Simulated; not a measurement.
# TiP: what a guessed cell relaxes into

Aim: relax a trial structure of TiP and see where it ends.

Program: an electronic-structure code. Level of theory: DFT PBE, scalar-relativistic, plane waves, PAW. These are calculated values, not measurements.

## 1. The starting structure

Symmetry: P6/mmm, No. 191, hexagonal system. Conventional cell: a = 4.310 Å, b = 4.310 Å, c = 4.827 Å, α = 90.00°, β = 90.00°, γ = 120.00°. Ti (site symmetry 6mm) has 2 Ti at 2.20 to 2.62 Å and 6 P at 2.81 Å as nearest neighbours. Around P (site symmetry -6m2) lie 3 P at 2.49 Å and 6 Ti at 2.81 Å.

Coordinates:

```
CELL_PARAMETERS angstrom
4.30994 0.00000 0.00000
-2.15497 3.73252 0.00000
0.00000 0.00000 4.82692
ATOMIC_POSITIONS crystal
Ti 0.00000 0.00000 0.22828
Ti 0.00000 0.00000 0.77172
P 0.33333 0.66667 0.50000
P 0.66667 0.33333 0.50000
```

A structure generator made this guess: random cell by space group and Wyckoff sites (P6/mmm, No. 191). The dimensions are guesses.

## 2. A first look at the guess

input.yaml reads:

```yaml
crystal:
  lattice:
    - [4.3099411, 0.0, 0.0]
    - [-2.15497055, 3.73251848, 0.0]
    - [0.0, 0.0, 4.82692395]
  atoms:
    - { symbol: Ti, position: [0.0, 0.0, 0.22827697] }
    - { symbol: Ti, position: [0.0, 0.0, 0.77172303] }
    - { symbol: P, position: [0.33333333, 0.66666667, 0.5] }
    - { symbol: P, position: [0.66666667, 0.33333333, 0.5] }
basis:
  ecutwfc: 420
kpoints:
  mp_grid: { grid: [6, 6, 4] }
hamiltonian:
  xc: pbe
scf:
  occupations: { method: gaussian, width: 0.1 }
  lower_state_search: "off"
output:
  forces: true
  stress: true
  eigenvalues: true
```

The run is started by

```bash
> dft run input.yaml --threads 1 --pin off --max-ram 2560MiB --backend cpu --events-out ev --progress --plain --runs-dir out
```

Standard output, cut to the lines that bear on the results:

```text
[...]
SCF converged after 7 iterations
Free energy (F): -6509.435726 eV
[...]
E sigma→0 (E₀):  -6509.423705 eV
Entropy (-TS):   -0.024041 eV (-6.010 meV/atom)
Fermi energy:    9.590543 eV
[...]
--- Forces (eV/Å), atoms counted from 1 ---
  atom   1  Ti     0.00000000     0.00000000     2.87216643
  atom   2  Ti     0.00000000    -0.00000000    -2.87216643
  atom   3  P      0.00000000     0.00000000     0.00000000
  atom   4  P      0.00000000    -0.00000000    -0.00000000
[...]
--- Stress (GPa, compression-positive) ---
      -11.428298       0.000000       0.000000
        0.000000     -11.428298      -0.000000
        0.000000      -0.000000       0.255110
  P = ⅓ Tr σ = -7.5338 GPa (-75.338 kbar)
--- Band table (eV; the first three rows and the last of 21) ---
  k-point 0: bands = ["-47.3119", "-46.8891", "-24.3192", "-23.6407", "-23.6407", "-23.3507", "-23.3507", "-22.2693", "-3.8893", "3.5630", "4.6577", "4.6577", "5.0946", "7.0537", "7.0537", "7.9370", "8.6169", "10.5223", "10.5223", "10.9922", "10.9922"]
[...]
```

Run time: 1.9 s. Hardware: 1 thread of Arm Neoverse V2, shared host; peak memory 0.33 GiB.

From the probe: pressure -7.5 GPa, largest force 2.87 eV/Å, gap on this mesh none (metal). A cheap, loose relaxation comes first.

## 3. Rough relaxation on the coarse mesh

Edit input.yaml of step 2 so:

```diff
@@ -23 +23,6 @@
   eigenvalues: true
+relax:
+  adjacent_minimum: "off"
+  f_tol: 0.04
+  max_steps: 70
+  cell: { stress_tol: 0.4 }
```

The run is started by

```bash
> dft run input.yaml --threads 1 --pin off --max-ram 2560MiB --backend cpu --events-out ev --progress --plain --runs-dir out
```

Standard output:

```text
Warning: RAYON_NUM_THREADS=1 ignored (pool sized by the plan → 1); use --threads N
Engine: dft, aarch64-unknown-linux-gnu
Pseudopotentials: kind: paw
Pseudopotential: Ti, paw, valence charge 12, recommended cutoff 420 eV (normal), Ti.paw
Pseudopotential: P, paw, valence charge 5, recommended cutoff 420 eV (normal), P.paw
Functional definition: PBE
  parameter kappa = 0.804
  parameter beta = 0.06672455060314922
  exchange = pbe_x(kappa = kappa, mu = beta*pi^2/3)
  correlation = pbe_c(beta = beta)
Crystal: 4 atoms, lattice volume = 77.650 Å³
Basis set: ecut = 420 eV, 1499 PW (Γ), exchange–correlation on 60×60×72 points (8 copies of the dense FFT grid, shifted against one another)
Bands: 21, of which v1, the nominal top of the filled ones, is band 17 counted from 1 (16 counted from 0)
Symmetry: 24 space group operations
Space group: P6/mmm (ITA 191), of the structure as read, at distance tolerance 4.3e-5 Å
k-points: 21 of 144
Non-local potential: Ti, projectors of the file, l = 0: 3, l = 1: 2, l = 2: 3, l = 3: 1
Non-local potential: P, projectors of the file, l = 0: 2, l = 1: 2, l = 2: 2
PAW form: soft (Blöchl's): semilocal exchange-correlation on the pseudo side does not see the compensation charge
PAW one-centre angular grid: Ti, 590 points (default); XC on 64 Gauss nodes
PAW one-centre angular grid: P, 110 points (default); XC on 64 Gauss nodes
Initial density: superposition of atomic densities (neutral atoms: chi_scale 0, normalization atom), corrected by the library's trained network
Initial wavefunctions: pseudopotential atomic-orbital guess
Functional: x = pbe(κ = 0.804, μ = 0.2195149727645171), c = pbe(β = 0.06672455060314922)
SCF iter   1: F=—  HF=-6509.449983 eV  |F-HF|=—  |Δ(HF+E_count)|=         —  Δρ=8.32e-3  dr2=7.71e-2  ethr=1.77e-3  ⟨swp⟩=6.0  Hψ=2141  notcnv=0
preconditioner: auto → Kerker (q_TF=auto, 2.377 Å⁻¹)  [metal: Δε(μ)=0.027 eV  Ē_g=5.347 eV  σ=0.100 eV  W_gap=0.15  n_scr=20 (ndim 8)  ℏωp=17.9 eV  f_vac=0.000  D(μ)=4.73/eV (n_scr^D=52)]
SCF iter   2: F=—  HF=-6509.440914 eV  |F-HF|=—  |Δ(HF+E_count)|=   9.07e-3  Δρ=4.43e-3  dr2=2.69e-2  ethr=2.27e-4  ⟨swp⟩=1.2  Hψ=613  notcnv=0
SCF iter   3: F=—  HF=-6509.436116 eV  |F-HF|=—  |Δ(HF+E_count)|=   4.80e-3  Δρ=8.63e-4  dr2=1.69e-3  ethr=7.91e-5  ⟨swp⟩=2.0  Hψ=552  notcnv=0
SCF iter   4: F=—  HF=-6509.435735 eV  |F-HF|=—  |Δ(HF+E_count)|=   3.81e-4  Δρ=2.97e-4  dr2=1.75e-4  ethr=4.98e-6  ⟨swp⟩=2.0  Hψ=567  notcnv=0
SCF iter   5: F=—  HF=-6509.435710 eV  |F-HF|=—  |Δ(HF+E_count)|=   2.54e-5  Δρ=1.14e-4  dr2=1.27e-5  ethr=5.16e-7  ⟨swp⟩=2.0  Hψ=593  notcnv=0
SCF iter   6: F=—  HF=-6509.435725 eV  |F-HF|=—  |Δ(HF+E_count)|=   1.53e-5  Δρ=4.49e-5  dr2=2.70e-6  ethr=3.73e-8  ⟨swp⟩=2.4  Hψ=708  notcnv=0
SCF iter   7: F=-6509.435726 eV  HF=-6509.435725 eV  |F-HF|=7.06e-8  |Δ(HF+E_count)|=   3.89e-7  Δρ=1.07e-5  dr2=7.77e-8  ethr=2.94e-10  ⟨swp⟩=5.1  Hψ=2159  notcnv=0
SCF 1 converged in 7 iterations: F = -6509.435726 eV  dr2 = 7.77e-8
relax step   1: F+E_penalty+E_count = -6509.43572552 eV  Δ(F+E_penalty+E_count) = +0.000e0 eV  max|allowed force component| = 2.872e0 eV/Å  Δτ_max = 0.0000 Å  P = -7.534 GPa  Ω = 77.650 Å³  (7 SCF iters, dr2 threshold 1.00e-7 eV, accepted)
Crystal: 4 atoms, lattice volume = 69.338 Å³
Basis set: ecut = 420 eV, 1347 PW (Γ), exchange–correlation on 60×60×72 points (8 copies of the dense FFT grid, shifted against one another)
Initial density: handed on by an earlier stage of this run
Initial wavefunctions: those handed on with the density
iter 1 solved again at ethr=1.06e-3 eV; its pass at ethr=3.10e-3 eV (dr2=3.59e-1 eV) is discarded
SCF iter   1: F=—  HF=-6510.166234 eV  |F-HF|=—  |Δ(HF+E_count)|=         —  Δρ=1.76e-2  dr2=3.65e-1  ethr=1.06e-3  ⟨swp⟩=1.0  Hψ=2811  notcnv=0
preconditioner: auto → Kerker (q_TF=auto, 2.423 Å⁻¹)  [metal: Δε(μ)=0.030 eV  Ē_g=5.942 eV  σ=0.100 eV  W_gap=0.16  n_scr=20 (ndim 8)  ℏωp=18.9 eV  f_vac=0.000  D(μ)=4.35/eV (n_scr^D=52)]
SCF iter   2: F=—  HF=-6510.100035 eV  |F-HF|=—  |Δ(HF+E_count)|=   6.62e-2  Δρ=8.82e-3  dr2=1.18e-1  ethr=1.06e-3  ⟨swp⟩=2.0  Hψ=493  notcnv=0
SCF iter   3: F=—  HF=-6510.067630 eV  |F-HF|=—  |Δ(HF+E_count)|=   3.24e-2  Δρ=1.67e-3  dr2=6.15e-3  ethr=3.48e-4  ⟨swp⟩=2.3  Hψ=649  notcnv=0
SCF iter   4: F=—  HF=-6510.066035 eV  |F-HF|=—  |Δ(HF+E_count)|=   1.59e-3  Δρ=6.28e-4  dr2=6.76e-4  ethr=1.81e-5  ⟨swp⟩=2.4  Hψ=693  notcnv=0
SCF iter   5: F=—  HF=-6510.065897 eV  |F-HF|=—  |Δ(HF+E_count)|=   1.38e-4  Δρ=2.33e-4  dr2=6.17e-5  ethr=1.99e-6  ⟨swp⟩=2.2  Hψ=596  notcnv=0
SCF iter   6: F=—  HF=-6510.065900 eV  |F-HF|=—  |Δ(HF+E_count)|=   3.64e-6  Δρ=6.25e-5  dr2=3.83e-6  ethr=1.81e-7  ⟨swp⟩=2.3  Hψ=680  notcnv=0
SCF iter   7: F=-6510.065901 eV  HF=-6510.065901 eV  |F-HF|=6.94e-8  |Δ(HF+E_count)|=   1.01e-6  Δρ=1.89e-5  dr2=2.13e-7  ethr=1.18e-9  ⟨swp⟩=6.9  Hψ=2098  notcnv=0
SCF 2 converged in 7 iterations: F = -6510.065901 eV  dr2 = 2.13e-7
relax step   2: F+E_penalty+E_count = -6510.06590135 eV  Δ(F+E_penalty+E_count) = -6.302e-1 eV  max|allowed force component| = 2.101e0 eV/Å  Δτ_max = 0.0743 Å  P = +1.948 GPa  Ω = 69.338 Å³  energy of the carried Pulay correction = +1.119e-3 eV  (7 SCF iters, dr2 threshold 4.00e-7 eV, accepted)
Crystal: 4 atoms, lattice volume = 70.090 Å³
Basis set: ecut = 420 eV, 1385 PW (Γ), exchange–correlation on 60×60×72 points (8 copies of the dense FFT grid, shifted against one another)
iter 1 solved again at ethr=2.14e-3 eV; its pass at ethr=3.10e-3 eV (dr2=7.29e-1 eV) is discarded
SCF iter   1: F=—  HF=-6510.708090 eV  |F-HF|=—  |Δ(HF+E_count)|=         —  Δρ=2.63e-2  dr2=7.36e-1  ethr=2.14e-3  ⟨swp⟩=1.0  Hψ=2930  notcnv=0
preconditioner: auto → Kerker (q_TF=auto, 2.418 Å⁻¹)  [metal: Δε(μ)=0.019 eV  Ē_g=6.424 eV  σ=0.100 eV  W_gap=0.10  n_scr=20 (ndim 8)  ℏωp=18.8 eV  f_vac=0.000  D(μ)=2.13/eV (n_scr^D=20)]
SCF iter   2: F=—  HF=-6510.593008 eV  |F-HF|=—  |Δ(HF+E_count)|=   1.15e-1  Δρ=1.45e-2  dr2=2.84e-1  ethr=2.14e-3  ⟨swp⟩=2.0  Hψ=512  notcnv=0
SCF iter   3: F=—  HF=-6510.521428 eV  |F-HF|=—  |Δ(HF+E_count)|=   7.16e-2  Δρ=1.89e-3  dr2=4.58e-3  ethr=8.34e-4  ⟨swp⟩=2.1  Hψ=687  notcnv=0
SCF iter   4: F=—  HF=-6510.520689 eV  |F-HF|=—  |Δ(HF+E_count)|=   7.39e-4  Δρ=7.56e-4  dr2=3.36e-4  ethr=1.35e-5  ⟨swp⟩=2.1  Hψ=792  notcnv=0
SCF iter   5: F=—  HF=-6510.520661 eV  |F-HF|=—  |Δ(HF+E_count)|=   2.80e-5  Δρ=2.10e-4  dr2=5.03e-5  ethr=9.89e-7  ⟨swp⟩=2.1  Hψ=744  notcnv=0
SCF iter   6: F=—  HF=-6510.520656 eV  |F-HF|=—  |Δ(HF+E_count)|=   4.99e-6  Δρ=7.03e-5  dr2=6.46e-6  ethr=1.48e-7  ⟨swp⟩=2.1  Hψ=603  notcnv=0
SCF iter   7: F=—  HF=-6510.520656 eV  |F-HF|=—  |Δ(HF+E_count)|=   1.39e-7  Δρ=2.40e-5  dr2=6.03e-7  ethr=1.90e-8  ⟨swp⟩=2.0  Hψ=564  notcnv=0
SCF iter   8: F=-6510.520656 eV  HF=-6510.520656 eV  |F-HF|=8.74e-9  |Δ(HF+E_count)|=   6.52e-8  Δρ=8.01e-6  dr2=6.79e-8  ethr=1.18e-9  ⟨swp⟩=5.2  Hψ=1825  notcnv=0
SCF 3 converged in 8 iterations: F = -6510.520656 eV  dr2 = 6.79e-8
relax step   3: F+E_penalty+E_count = -6510.52065588 eV  Δ(F+E_penalty+E_count) = -4.548e-1 eV  max|allowed force component| = 1.256e0 eV/Å  Δτ_max = 0.1577 Å  P = +8.651 GPa  Ω = 70.090 Å³  energy of the carried Pulay correction = +1.013e-3 eV  (8 SCF iters, dr2 threshold 4.00e-7 eV, accepted)
[... from here on, the SCF cycles and remarks between the steps are left out ...]
relax step   4: F+E_penalty+E_count = -6510.76254694 eV  Δ(F+E_penalty+E_count) = -2.419e-1 eV  max|allowed force component| = 8.574e-2 eV/Å  Δτ_max = 0.0128 Å  P = +0.506 GPa  Ω = 75.352 Å³  energy of the carried Pulay correction = +2.973e-4 eV  (7 SCF iters, dr2 threshold 4.00e-7 eV, accepted)
relax step   5: F+E_penalty+E_count = -6510.82476080 eV  Δ(F+E_penalty+E_count) = -6.221e-2 eV  max|allowed force component| = 2.455e-1 eV/Å  Δτ_max = 0.0369 Å  P = -0.497 GPa  Ω = 77.972 Å³  energy of the carried Pulay correction = -4.086e-5 eV  (7 SCF iters, dr2 threshold 4.00e-7 eV, accepted)
relax step   6: F+E_penalty+E_count = -6510.83436398 eV  Δ(F+E_penalty+E_count) = -9.603e-3 eV  max|allowed force component| = 1.062e-1 eV/Å  Δτ_max = 0.0093 Å  P = -0.680 GPa  Ω = 77.556 Å³  energy of the carried Pulay correction = +1.200e-5 eV  (6 SCF iters, dr2 threshold 4.00e-7 eV, accepted)
relax step   7: F+E_penalty+E_count = -6510.84524596 eV  Δ(F+E_penalty+E_count) = -1.088e-2 eV  max|allowed force component| = 1.835e-2 eV/Å  Δτ_max = 0.0170 Å  P = -0.383 GPa  Ω = 76.097 Å³  energy of the carried Pulay correction = +1.999e-4 eV  (7 SCF iters, dr2 threshold 4.00e-7 eV, accepted)
relax step   8: F+E_penalty+E_count = -6510.84714342 eV  Δ(F+E_penalty+E_count) = -1.897e-3 eV  max|allowed force component| = 5.896e-2 eV/Å  Δτ_max = 0.0111 Å  P = +0.042 GPa  Ω = 74.957 Å³  energy of the carried Pulay correction = +3.493e-4 eV  (6 SCF iters, dr2 threshold 4.00e-7 eV, accepted)
relax step   9: F+E_penalty+E_count = -6510.84749794 eV  Δ(F+E_penalty+E_count) = -3.545e-4 eV  max|allowed force component| = 9.761e-3 eV/Å  Δτ_max = 0.0051 Å  P = -0.049 GPa  Ω = 75.339 Å³  energy of the carried Pulay correction = +2.990e-4 eV  (6 SCF iters, dr2 threshold 2.17e-7 eV, accepted)
relax step  10: F+E_penalty+E_count = -6510.85526176 eV  Δ(F+E_penalty+E_count) = -7.764e-3 eV  max|allowed force component| = 1.685e-2 eV/Å  Δτ_max = 0.0000 Å  P = +0.162 GPa  Ω = 75.339 Å³  stress off target by 5.98e-1 GPa  SCF on the basis re-selected at this cell (its energy is not comparable with the rows above)  (6 SCF iters)
relax step  11: F+E_penalty+E_count = -6510.85597306 eV  Δ(F+E_penalty+E_count) = -7.113e-4 eV  max|allowed force component| = 5.619e-3 eV/Å  Δτ_max = 0.0009 Å  P = -0.024 GPa  Ω = 75.498 Å³  energy of the carried Pulay correction = -2.426e-5 eV  (6 SCF iters, dr2 threshold 4.00e-7 eV, accepted)
iter 1 solved again at ethr=1.11e-7 eV; its pass at ethr=3.10e-3 eV (dr2=3.78e-5 eV) is discarded
SCF iter   1: F=—  HF=-6510.856002 eV  |F-HF|=—  |Δ(HF+E_count)|=         —  Δρ=2.94e-5  dr2=3.18e-8  ethr=1.11e-7  ⟨swp⟩=4.0  Hψ=3520  notcnv=0
preconditioner: auto → Kerker (q_TF=auto, 2.389 Å⁻¹)  [metal: Δε(μ)=0.069 eV  Ē_g=6.147 eV  σ=0.100 eV  W_gap=0.37  n_scr=22 (ndim 8)  ℏωp=18.1 eV  f_vac=0.000  D(μ)=2.38/eV (n_scr^D=22)]
SCF iter   2: F=—  HF=-6510.855991 eV  |F-HF|=—  |Δ(HF+E_count)|=   1.16e-5  Δρ=1.49e-5  dr2=8.75e-9  ethr=9.36e-11  ⟨swp⟩=2.8  Hψ=878  notcnv=0
iter 3 did not close the SCF: its close was put off for the readings that it lacked (scf_convergence_deferred on its scf_iter line)
SCF iter   3: F=-6510.855992 eV  HF=-6510.855992 eV  |F-HF|=6.06e-9  |Δ(HF+E_count)|=   1.46e-6  Δρ=1.50e-6  dr2=1.56e-9  ethr=2.57e-11  ⟨swp⟩=1.9  Hψ=513  notcnv=0
iter 4 did not close the SCF: its close was put off for the readings that it lacked (scf_convergence_deferred on its scf_iter line)
SCF iter   4: F=-6510.855992 eV  HF=-6510.855992 eV  |F-HF|=2.85e-9  |Δ(HF+E_count)|=   3.69e-9  Δρ=7.67e-7  dr2=2.64e-10  ethr=4.58e-12  ⟨swp⟩=2.0  Hψ=533  notcnv=0
iter 5 did not close the SCF: its close was put off for the readings that it lacked (scf_convergence_deferred on its scf_iter line)
SCF iter   5: F=-6510.855992 eV  HF=-6510.855992 eV  |F-HF|=8.19e-12  |Δ(HF+E_count)|=   2.90e-9  Δρ=1.01e-7  dr2=1.84e-11  ethr=1.00e-12  ⟨swp⟩=2.0  Hψ=529  notcnv=0
SCF iter   6: F=-6510.855992 eV  HF=-6510.855992 eV  |F-HF|=1.82e-12  |Δ(HF+E_count)|=  3.64e-12  Δρ=3.60e-8  dr2=2.26e-12  ethr=1.00e-12  ⟨swp⟩=1.8  Hψ=1021  notcnv=0
SCF 12 converged in 6 iterations: F = -6510.855992 eV  dr2 = 2.26e-12
relax step  12: F+E_penalty+E_count = -6510.85599231 eV  Δ(F+E_penalty+E_count) = -1.924e-5 eV  max|allowed force component| = 5.615e-3 eV/Å  Δτ_max = 0.0000 Å  P = -0.023 GPa  Ω = 75.498 Å³  stress off target by 5.29e-2 GPa  SCF on the basis re-selected at this cell (its energy is not comparable with the rows above)  (6 SCF iters)
basis re-selected at this cell: Δ(F+E_penalty+E_count) = -1.924e-5 eV, ΔP = +0.001 GPa vs the last step (what re-selecting the basis moved, of the pressure what is left beyond the Pulay correction that the steps carried, after the strain that the cell walked since its last selection, with what the two solves' SCF thresholds leave and, on support functions, any second-order correction that the steps lacked; it is no measure of the basis error at this ecutwfc). This SCF's stress stands 5.29e-2 GPa from its target on what of the cell is left free (relax.cell.stress_tol is 4.00e-1 GPa) and its largest allowed force component is 5.62e-3 eV/Å (relax.f_tol is 4.00e-2 eV/Å): within both
SCF converged after 6 iterations
Free energy (F): -6510.855992 eV
Harris-Foulkes:  -6510.855992 eV  (|F-HF|=1.82e-12)
Internal energy: -6510.844081 eV  (E = F + TS)
E sigma→0 (E₀):  -6510.850037 eV
Entropy (-TS):   -0.011911 eV (-2.978 meV/atom)
Fermi energy:    10.075258 eV
--- Per-component energies (eV) ---
  E_band       = -377.747584
  E_kinetic    = 695.303625
  E_local      = -2610.472454  (includes V_loc(G=0)·N_el)
  E_nonlocal   = 85.853671
  E_hartree    = 1090.238554
  E_xc         = -320.891519
  E_vxc        = -369.489764  (∫ρ·V_xc dr)
  E_paw        = -3235.545877  (= ΣΔE_a)
  E_vpaw       = -359.420062  (= ΣTr[D̂ρ^β])
  E_aug_tail   = 0.000256  (compensation charges beyond the density's cutoff)
  E_ewald      = -2215.330338
  E_smearing   = -0.011911  (= −TS)
  E_closure    = 0.000000  (closes the sum)
  Σ components = -6510.855992   (vs F -6510.855992, Δ=0.00e0)
--- Forces (eV/Å), atoms counted from 1 ---
  atom   1  Ti     0.00000000     0.00000000     0.00561531
  atom   2  Ti     0.00000000    -0.00000000    -0.00561531
  atom   3  P      0.00000000     0.00000000    -0.00000000
  atom   4  P      0.00000000    -0.00000000     0.00000000
  max |Σ_I F_I| component: 7.40e-17 eV/Å
--- Stress (GPa, compression-positive) ---
       -0.052930       0.000000       0.000000
        0.000000      -0.052930      -0.000000
        0.000000      -0.000000       0.036686
  P = ⅓ Tr σ = -0.0231 GPa (-0.231 kbar)
--- Band table (eV; the first three rows and the last of 21) ---
  k-point 0: bands = ["-47.0410", "-46.9086", "-23.6084", "-23.3910", "-23.3910", "-23.2761", "-23.2761", "-22.7693", "-5.1086", "3.8497", "3.8497", "3.8568", "4.8867", "6.8880", "6.8880", "8.1726", "8.7586", "10.0021", "10.0021", "11.7403", "12.3632"]
  k-point 1: bands = ["-47.0352", "-46.9146", "-23.5559", "-23.3856", "-23.3856", "-23.2816", "-23.2816", "-22.8268", "-5.0938", "3.6180", "3.8596", "3.8596", "4.8949", "6.9327", "6.9327", "8.7885", "9.0805", "9.9005", "9.9005", "11.6681", "11.8543"]
  k-point 2: bands = ["-47.0287", "-46.9213", "-23.4935", "-23.3796", "-23.3796", "-23.2877", "-23.2877", "-22.8941", "-5.0789", "3.4135", "3.8695", "3.8695", "4.9031", "6.9792", "6.9792", "9.3537", "9.5830", "9.8060", "9.8060", "11.5501", "11.5501"]
  k-point 20: bands = ["-47.0269", "-46.9198", "-23.4845", "-23.4037", "-23.4037", "-23.3040", "-23.3040", "-22.8917", "-2.4080", "-2.4080", "2.1804", "6.2880", "6.2880", "8.2005", "8.2005", "10.0516", "10.5641", "10.7231", "10.7231", "10.8256", "11.6822"]
--- Relaxed structure (10 steps of the walk, 10 accepted, 2 SCFs on fresh bases) ---
  F+E_penalty+E_count = -6510.85599231 eV   max|allowed force component| = 5.615e-3 eV/Å   (the final SCF, on the basis selected at the relaxed cell)
  cell:  # Å, volume = 75.4980 Å³
    - [3.9831038140515873, 2.3996304851482905e-33, 1.6862268274015013e-33]
    - [-1.9915519070257937, 3.449469088879363, 4.320482913970305e-18]
    - [1.888491854299179e-33, 5.587284446360474e-18, 5.494920484002058]
  atoms:
    - { symbol: Ti, position: [5.569848565870459e-19, 1.1139697131740903e-18, 0.2748297814366635] }
    - { symbol: Ti, position: [-5.569848565870445e-19, -1.1139697131740903e-18, 0.7251702185633364] }
    - { symbol: P, position: [0.33333333333333326, 0.6666666666666665, 0.5] }
    - { symbol: P, position: [0.6666666666666666, 0.33333333333333326, 0.5] }
```

It took 26 s on 1 thread of Arm Neoverse V2, shared host; peak memory 0.35 GiB.

The steps of the relaxation:

| step | energy from step 1 (eV/cell) | largest force component (eV/Å) | pressure (GPa) | volume (Å³) |
| --- | --- | --- | --- | --- |
| 1 | 0.0000 | 2.8722 | -7.53 | 77.65 |
| 2 | -0.6302 | 2.1013 | 1.95 | 69.34 |
| 3 | -1.0849 | 1.2557 | 8.65 | 70.09 |
| 4 | -1.3268 | 0.0857 | 0.51 | 75.35 |
| 5 | -1.3890 | 0.2455 | -0.50 | 77.97 |
| 6 | -1.3986 | 0.1062 | -0.68 | 77.56 |
| 7 | -1.4095 | 0.0183 | -0.38 | 76.10 |
| 8 | -1.4114 | 0.0590 | 0.04 | 74.96 |
| 9 | -1.4118 | 0.0098 | -0.05 | 75.34 |
| 10 | -1.4195 | 0.0169 | 0.16 | 75.34 |
| 11 | -1.4202 | 0.0056 | -0.02 | 75.50 |
| 12 | -1.4203 | 0.0056 | -0.02 | 75.50 |

Step 1 is the start. Steps 10, 12 each repeat the geometry before them on a plane-wave basis chosen anew, so the energy can jump there without any move.

|  | before | after | change |
| --- | --- | --- | --- |
| a (Å) | 4.310 | 3.983 | -7.6 % |
| b (Å) | 4.310 | 3.983 | -7.6 % |
| c (Å) | 4.827 | 5.495 | +13.8 % |
| volume (Å³/atom) | 19.41 | 18.87 | -2.8 % |
| shortest distance (Å) | 2.204 | 2.300 | +4.4 % |
| space group (0.01 Å) | P6/mmm | P6/mmm | same |

Forces and stress were held to the start's 24 operations: a distortion of lower symmetry was not tested.

## 4. Spin check on a coarse mesh

input.yaml reads:

```yaml
crystal:
  lattice:
    - [3.9831038141, 0.0, 0.0]
    - [-1.991551907, 3.4494690889, 0.0]
    - [0.0, 0.0, 5.494920484]
  atoms:
    - { symbol: Ti, position: [0.0, 0.0, 0.2748297814], spin: 1.0 }
    - { symbol: Ti, position: [0.0, 0.0, 0.7251702186], spin: 1.0 }
    - { symbol: P, position: [0.3333333333, 0.6666666667, 0.5] }
    - { symbol: P, position: [0.6666666667, 0.3333333333, 0.5] }
basis:
  ecutwfc: 420
kpoints:
  mp_grid: { grid: [6, 6, 4] }
hamiltonian:
  xc: pbe
scf:
  occupations: { method: gaussian, width: 0.1 }
  lower_state_search: "off"
output:
  forces: true
  stress: true
  eigenvalues: true
  populations: true
magnetization:
  spin_polarized: true
```

The run is started by

```bash
> dft run input.yaml --threads 1 --pin off --max-ram 2560MiB --backend cpu --events-out ev --progress --plain --runs-dir out
```

Standard output, cut to the lines that bear on the results:

```text
[...]
SCF converged after 16 iterations
Magnetization: -0.0000 μB (17.0000 up, 17.0000 down)
Absolute magnetization: 0.0000 μB (∫|ρ↑−ρ↓|, with the PAW one-centre terms)
Spin contamination: 0.0000 ħ² per cell (⟨S²⟩ above its minimum at these occupations)
[...]
       -0.000000      -0.052935       0.000000
        0.000000       0.000000       0.036684
  P = ⅓ Tr σ = -0.0231 GPa (-0.231 kbar)
--- Band table (eV; the first three rows and the last of 42) ---
[... band rows left out ...]
[...]
--- Löwdin populations: 4 sites ---
  site symbol       q [e]    m [muB]
     0     Ti     11.6488    -0.0000
     1     Ti     11.6488    -0.0000
     2      P      5.0904     0.0000
     3      P      5.0904     0.0000
  spilling = 0.015343 (of n_electrons = 34.000000)
```

Wall time 7 s (1 thread of Arm Neoverse V2, shared host); peak memory 0.36 GiB.

By site:

```
atom  Löwdin electrons
 Ti1             11.65
 Ti2             11.65
  P3              5.09
  P4              5.09
```

The Löwdin counts miss 0.52 of the 34 electrons, which the atomic orbitals do not span, so they are no charges.

The same cell is solved with trial moments on Ti. The largest site moment that stays is 0.00 μB and the cell's total 0.00 μB. The workflow keeps spin only above 0.25 μB on a site, so the next run goes without spin.

[end of part 1 of 3]
